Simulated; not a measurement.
**MoH+ (quintet): from Hartree-Fock to the top rungs at distance Mo1–H2 = 2.029 Å, def2-TZVP**

The task here is to estimate one member of a computed series from the others.

Computed with an electronic-structure code, Gaussian basis. Level: def2-TZVP, core rule «outside noble gas», up to 4 orbitals frozen.

Plan: UHF; CCSD(T) on ROHF; CCSD(T) on UHF; CISD; CCSDT(Q) on ROHF; CCSDT(Q) on UHF; CASSCF and MRCISD+Q, 6 electrons in 6 orbitals; CASSCF and NEVPT2, 6 electrons in 6 orbitals; Full CI.

29 further runs of the same task are left out: 18 for a known fault of the program, 11 that didn't finish.

### What is computed

The geometry derives from a PBE0/def2-TZVP stationary point (not a proven minimum). One bond is set to the value named and the two fragments are kept rigid. No spin-orbit coupling is included. Elements past krypton take def2 core potentials.

2 atoms, charge 1, spin multiplicity 5.

Atoms are counted from 1 here; the program's logs count them from 0.

Bond lengths: Mo1–H2 2.029 Å.

Set-up of the first run:

Contents of in.yaml:

```yaml
crystal:
  periodic: [false, false, false]
  atoms:
    - {symbol: Mo, position_ang: [0.000000, 0.000000, 0.000000]}
    - {symbol: H, position_ang: [0.000000, 0.000000, 2.029000]}
basis:
  gaussian: {orbitals: def2-TZVP}
total_charge: 1
magnetization: {spin_polarized: true, initial_magnetization: 4}
hamiltonian: {xc: hf}
output: {orbitals: {seedname: orbitals}}
```

Run with:

```sh
$ dft run in.yaml --threads 1 --pin off --events-out ev --progress --plain --max-ram 2393MiB
```

Among the steps run: UHF; CCSD(T) on ROHF; CCSD(T) on UHF; CISD; CCSDT(Q) on ROHF; CCSDT(Q) on UHF; CASSCF and MRCISD+Q, 6 electrons in 6 orbitals; CASSCF and NEVPT2, 6 electrons in 6 orbitals; Full CI.

One of the session's tables, all rows but one given; the rest of the session is left out.

It belongs to the step «Misses and costs». 

```
       method  from FCI (kJ/mol)
         ROHF             +260.7
         RMP2              +72.3
         CISD              +19.7
        RCCSD                  ?
     RCCSD(T)               +2.2
       RCCSDT               +0.1
    RCCSDT(Q)               +0.1
  CASSCF pair             +169.9
  NEVPT2 pair              +45.4
  MRCISD pair               +4.0
MRCISD+Q pair               -1.4
          FCI                  0
```

**Question.** Estimate the row for RCCSD.

**Answer.** from FCI (kJ/mol): +9.2. In the column «from FCI (kJ/mol)» it lies between MRCISD pair (+4.0) and CISD (+19.7).

Left out of the table: UHF, UMP2, UCCSD, UCCSD(T), UCCSDT, UCCSDT(Q) (another determinant or state than the rows shown).

Caveats from the session: MRCISD+Q pair falls below full CI: the +Q correction isn't variational, and the cores differ from full CI's. Warnings in the runs' records: large orbital response.

Run times: 9 timed runs behind this (inputs of 2 atoms) took 1.1 s to 9.1 min of wall time each (median 6 s), on one thread of Arm Neoverse V1. Among them: CCSD(T)/def2-TZVP (2 runs), 6 s each; CCSDT(Q)/def2-TZVP (2 runs), 17 s each. The times give a sense of scale, and aren't a controlled comparison. The hosts were shared, and the program was a development build.
